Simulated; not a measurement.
# FeF3 (ReO3 type): the equilibrium volume, part 3 of 3

Aim: the volume at which the pressure of FeF3 (ReO3 type) vanishes. The start comes from a prototype table, not from a measured structure.

DFT PBE+U (U_eff = 4 eV on Fe 3d), scalar-relativistic, plane waves, PAW. The steps go on from the part before.

### 6 The same volume again

File input.yaml:

```yaml
crystal:
  lattice:
    - [3.9213525705, 0.0, 0.0]
    - [0.0, 3.9213525705, 0.0]
    - [0.0, 0.0, 3.9213525705]
  atoms:
    - { symbol: Fe, position: [0.0, 0.0, 0.0], spin: 4.51 }
    - { symbol: F, position: [0.5, 0.0, 0.0] }
    - { symbol: F, position: [0.0, 0.0, 0.5] }
    - { symbol: F, position: [0.0, 0.5, 0.0] }
basis:
  ecutwfc: 420
  ecutrho_ratio: 4
kpoints:
  mp_grid: { grid: [6, 6, 6] }
hamiltonian:
  xc: pbe
  hubbard: { sites: [{ species: Fe, l: d, u_eff: 4.0 }] }
scf:
  occupations: { method: gaussian, width: 0.05 }
  lower_state_search: "off"
output:
  forces: true
  stress: true
  eigenvalues: true
  populations: true
  hubbard: { sites: [{ species: Fe, l: d }] }
magnetization:
  spin_polarized: true
checkpoint:
  read: start.run
  write: ck
  compress: false
  write_wavefunctions: false
  write_every: 100000
```

start.run is the folder with the converged state of an earlier run on this cell.

On the command line:

```sh
dft run input.yaml --threads 2 --pin off --max-ram 2662MiB --backend cpu --events-out ev --progress --plain --runs-dir out
```

Log:

```text
Warning: checkpoint.read: spin seed differs: saved f987d46299d2…, current fe67626a1cb7…; the loaded state replaces the seed-built initial guess (but the starting_ns of a DFT+U solve that opens without the state's occupation matrices), so the run may converge into the producing seed's basin, or, where the symmetry group that follows from this deck's starting moments and starting_ns does not hold the saved magnetisation, lose that magnetisation at its first build. Where atoms have moved since the state was saved, this difference can also decide whether moments are moved with them. A self-consistent run of this deck without the state starts from its starting moments and, under a DFT+U term, its starting_ns
Warning: RAYON_NUM_THREADS=2 ignored (pool sized by the plan → 2); use --threads N
Fe: projections on atomic orbitals take those of the free atom [Ne] 3s2 3p6 3d6 4s2, of charge +0.00 (hamiltonian.pseudopotentials.projection_atoms); the dataset's partial waves leave at most 1.1e-6 of an orbital's norm unspanned inside its sphere
F: projections on atomic orbitals take those of the free atom [He] 2s2 2p5, of charge +0.00 (hamiltonian.pseudopotentials.projection_atoms); the dataset's partial waves leave at most 1.6e-8 of an orbital's norm unspanned inside its sphere
Engine: dft, aarch64-unknown-linux-gnu
Pseudopotentials: kind: paw
Pseudopotential: Fe, paw, valence charge 16, recommended cutoff 420 eV (normal), Fe.paw
Pseudopotential: F, paw, valence charge 7, recommended cutoff 420 eV (normal), F.paw
Functional definition: PBE
  parameter kappa = 0.804
  parameter beta = 0.06672455060314922
  exchange = pbe_x(kappa = kappa, mu = beta*pi^2/3)
  correlation = pbe_c(beta = beta)
Crystal: 4 atoms, lattice volume = 60.299 Å³
Basis set: ecut = 420 eV, 1189 PW (Γ), exchange–correlation on 54×54×54 points (8 copies of the dense FFT grid, shifted against one another)
Bands: 25, of which v1, the nominal top of the filled ones, is band 19 counted from 1 (18 counted from 0)
Symmetry: 48 space group operations
Space group: Pm-3m (ITA 221), of the structure as read, at distance tolerance 3.9e-5 Å
Magnetic group: BNS 221.92 (UNI 1594), of the structure as read, at distance tolerance 3.9e-5 Å
k-points: 20 of 216
Non-local potential: Fe, projectors of the file, l = 0: 3, l = 1: 2, l = 2: 3, l = 3: 1
Non-local potential: F, projectors of the file, l = 0: 2, l = 1: 2, l = 2: 1
PAW form: soft (Blöchl's): semilocal exchange-correlation on the pseudo side does not see the compensation charge
PAW one-centre angular grid: Fe, 590 points (default); XC on 64 Gauss nodes
PAW one-centre angular grid: F, 110 points (default); XC on 64 Gauss nodes
Initial density: read from a saved state, or passed on in memory by an earlier SCF of this step, an earlier step, the calling program or the single point that the run made first
Stability of the state it starts from, as read at its close in the collinear treatment: not read negative (Ritz values of 1 − χ₀K, real part plus size of imaginary part, from 0.86 to 0.91, by its mixing steps under the symmetry group of the SCF that read it); its run was given moments
Starting moments: Σ|m| = 4.51 μB on 1 of 4 sites; this step starts from the density that it was given
Initial wavefunctions: pseudopotential atomic-orbital guess
Functional: x = pbe(κ = 0.804, μ = 0.2195149727645171), c = pbe(β = 0.06672455060314922)
iter 1 solved again at ethr=1.47e-7 eV; its pass at ethr=3.10e-3 eV (dr2=5.44e-5 eV) is discarded
SCF iter   1: F=—  HF=-6904.485380 eV  |F-HF|=—  |Δ(HF+E_count)|=         —  Δρ=1.42e-6 (↑1.42e-6 ↓1.14e-6)  dr2=2.94e-9  dr2_m=3.37e-10  M=5.000 μB ∫|m|=5.005 μB  β_m=0.30  ethr=1.47e-7  ⟨swp⟩=3.0  Hψ=6972  notcnv=0
eigensolver tolerance schedule: the retry pair's looser diagonalisation over-reported the residual by 18514.79 of it (diagonalisation noise at 7.16 of the residual, at the tolerance the schedule requests for it); recorded, not acted on — ethr = c·dr2/N_el stays at c = 1.0e-1
preconditioner: auto → Resta (q_TF=auto, 2.515 Å⁻¹)  ε∞=3.7  [insulator: Δε(μ)=1.987 eV  Ē_g=15.551 eV  σ=0.050 eV  W_gap=1.00  n_scr=18 (ndim 8)  ℏωp=25.8 eV  f_vac=0.310  D(μ)=0.00/eV (n_scr^D=0)  ε∞_Penn≈3.7]
spin=Collinear: Resta preconditioning applied to the charge; magnetization (m = ρ↑ − ρ↓) channel mixes plain (no charge-response kernel on spin).
SCF iter   2: F=-6904.485380 eV  HF=-6904.485380 eV  |F-HF|=3.86e-9  |Δ(HF+E_count)|=   2.64e-9  Δρ=9.58e-7 (↑9.58e-7 ↓6.98e-7)  dr2=1.23e-9  dr2_m=2.08e-10  M=5.000 μB ∫|m|=5.005 μB  ethr=7.93e-12  ⟨swp⟩=5.7  Hψ=3742  notcnv=0
SCF 1 converged in 2 iterations: F = -6904.485380 eV  dr2 = 1.23e-9
SCF converged after 2 iterations
Magnetization: 5.0000 μB (21.0000 up, 16.0000 down)
Absolute magnetization: 5.0050 μB (∫|ρ↑−ρ↓|, with the PAW one-centre terms)
Spin contamination: 0.0024 ħ² per cell (⟨S²⟩ above its minimum at these occupations)
Per-site moments (μB) at R_I (Å): [(4.097266491109284, 0.808778967665625), (0.16554427193099275, 0.808778967665625), (0.16554427193099178, 0.808778967665625), (0.16554427193099205, 0.808778967665625)]
Free energy (F): -6904.485380 eV
Harris-Foulkes:  -6904.485380 eV  (|F-HF|=3.86e-9)
Internal energy: -6904.485380 eV  (E = F + TS)
E sigma→0 (E₀):  -6904.485380 eV
Fermi energy:    2.215250 eV
--- Per-component energies (eV) ---
  E_band       = -666.648555
  E_kinetic    = 945.911181
  E_local      = -5787.454039  (includes V_loc(G=0)·N_el)
  E_nonlocal   = 445.565759
  E_hartree    = 2340.363256
  E_xc         = -351.241938
  E_vxc        = -450.436632  (∫ρ·V_xc dr)
  E_hubbard    = 1.146251  (on-site DFT+U / exact-exchange correction)
  E_vhub       = -8.912181  (the Hubbard potential's part of the band-sum identity)
  E_paw        = -1966.570384  (= ΣΔE_a)
  E_vpaw       = -492.056117  (= ΣTr[D̂ρ^β])
  E_aug_tail   = 0.007122  (compensation charges beyond the density's cutoff)
  E_ewald      = -2532.212587
  E_smearing   = -0.000000  (= −TS)
  E_closure    = -0.000000  (closes the sum)
  Σ components = -6904.485380   (vs F -6904.485380, Δ=0.00e0)
--- Forces (eV/Å), atoms counted from 1 ---
  atom   1  Fe     0.00000000    -0.00000000     0.00000000
  atom   2  F      0.00000000     0.00000000     0.00000000
  atom   3  F      0.00000000    -0.00000000    -0.00000000
  atom   4  F      0.00000000    -0.00000000     0.00000000
  max |Σ_I F_I| component: 2.81e-28 eV/Å
--- Stress (GPa, compression-positive) ---
        0.000536       0.000000       0.000000
        0.000000       0.000536       0.000000
        0.000000       0.000000       0.000536
  P = ⅓ Tr σ = 0.0005 GPa (0.005 kbar)
--- Band table (eV; the first three rows and the last of 40) ---
  k-point 0 ↑: bands = ["-90.2402", "-56.1634", "-56.1634", "-56.1634", "-20.5939", "-20.0236", "-20.0236", "-5.1160", "-5.1160", "-5.1160", "-4.2939", "-4.2939", "-3.1566", "-3.1566", "-3.1566", "-0.5809", "-0.5809", "-0.5809", "-0.5540", "-0.5540", "-0.5540", "7.0159", "12.3295", "16.8190", "16.8190"]
  k-point 1 ↑: bands = ["-90.2402", "-56.1638", "-56.1633", "-56.1633", "-20.5444", "-20.0216", "-20.0150", "-5.2170", "-5.1921", "-5.1921", "-5.1151", "-4.2947", "-3.0910", "-3.0910", "-2.3410", "-0.6473", "-0.5856", "-0.5693", "-0.5693", "-0.5176", "-0.5176", "7.4853", "12.4179", "15.3269", "16.8481"]
  k-point 2 ↑: bands = ["-90.2402", "-56.1646", "-56.1633", "-56.1633", "-20.4480", "-20.0179", "-19.9903", "-6.2340", "-5.3291", "-5.3291", "-5.1134", "-4.2963", "-2.9776", "-2.9776", "-1.6040", "-0.7162", "-0.6502", "-0.5609", "-0.5609", "-0.4271", "-0.4271", "8.6978", "11.9048", "14.9743", "16.9581"]
  k-point 19 ↓: bands = ["-84.9370", "-50.9882", "-50.9882", "-50.9882", "-19.6345", "-19.6345", "-19.6345", "-4.5971", "-3.0865", "-3.0865", "-2.0903", "-2.0903", "-2.0903", "0.3279", "0.3279", "0.3279", "4.1408", "4.1408", "4.1408", "5.8572", "5.8572", "12.4959", "14.1024", "14.1024", "14.1024"]
Occupation matrices written to <dir>
--- Löwdin populations: 4 sites ---
  site symbol       q [e]    m [muB]
     0     Fe     14.0605     4.2843
     1      F      7.5994     0.2245
     2      F      7.5994     0.2245
     3      F      7.5994     0.2245
  spilling = 0.003816 (of n_electrons = 37.000000)
--- Occupation matrices: 1 shell (run DFT+U table (all-electron-ortho-atomic); ε = 2.10e-4) ---
  Fe0 d_3D: site group Oh (m-3m)
  Fe0 d_3D up     Tr n = 4.9699  λ = 0.993 0.993 0.995 0.995 0.995  [2× z2 0.50 (Eg 1.00) Eg(1.00) | 3× xz 0.33 (T2g 1.00) T2g(1.00)]
  Fe0 d_3D dn     Tr n = 0.6325  λ = 0.091 0.091 0.091 0.179 0.179  [3× xz 0.33 (T2g 1.00) T2g(1.00) | 2× z2 0.50 (Eg 1.00) Eg(1.00)]
  Tr n, λ and their labels are of the run-group-symmetrised matrices; stabiliser: 48 of 96 elements of G0×{1,Θ} (closed), max defect 2.4e-15 at τ = 4.5e-5
```

Wall time 1.6 s (2 threads of Arm Neoverse V2, shared host); peak memory 0.35 GiB.

This gives: volume 15.075 Å³/atom, pressure 0.00 GPa, mesh gap 1.99 eV, spin moments in the atoms' spheres Fe 4.10; F 0.17 μB.

### 7 The way to zero pressure

```
step  level   mesh  relaxed  volume (Å³/atom)  pressure (GPa)
   2  PBE+U  4×4×4  nothing            15.407           -2.06
   3  PBE+U  6×6×6  nothing            15.407           -2.05
   4  PBE+U  6×6×6  nothing            15.197           -0.78
   5  PBE+U  6×6×6  nothing            15.075            0.00
   6  PBE+U  6×6×6  nothing            15.075            0.00
```

The cell before and after:

| cell as typed | before | after | change |
| --- | --- | --- | --- |
| a (Å) | 3.950 | 3.921 | -0.7 % |
| b (Å) | 3.950 | 3.921 | -0.7 % |
| c (Å) | 3.950 | 3.921 | -0.7 % |
| volume (Å³/atom) | 15.407 | 15.075 | -2.2 % |
| shortest distance (Å) | 1.975 | 1.961 | -0.7 % |
| space group | Pm-3m | Pm-3m | same |

### 8 Summary of results

The summary covers parts 1 to 3. Changes of volume or cell count from the first structure of part 1.

| quantity | value |
| --- | --- |
| volume | 15.075 Å³/atom |
| pressure | 0.00 GPa |
| conventional cell | a = 3.921 Å, b = 3.921 Å, c = 3.921 Å, α = 90.00°, β = 90.00°, γ = 90.00° |
| gap on the mesh | 1.99 eV |
| spin moments in spheres | Fe 4.10; F 0.17 μB |

**Reading.** From the first run shown, the volume went from 15.41 to 15.07 Å³/atom (-2.2 %) in 5 runs, where the pressure is zero within 0.01 GPa. 
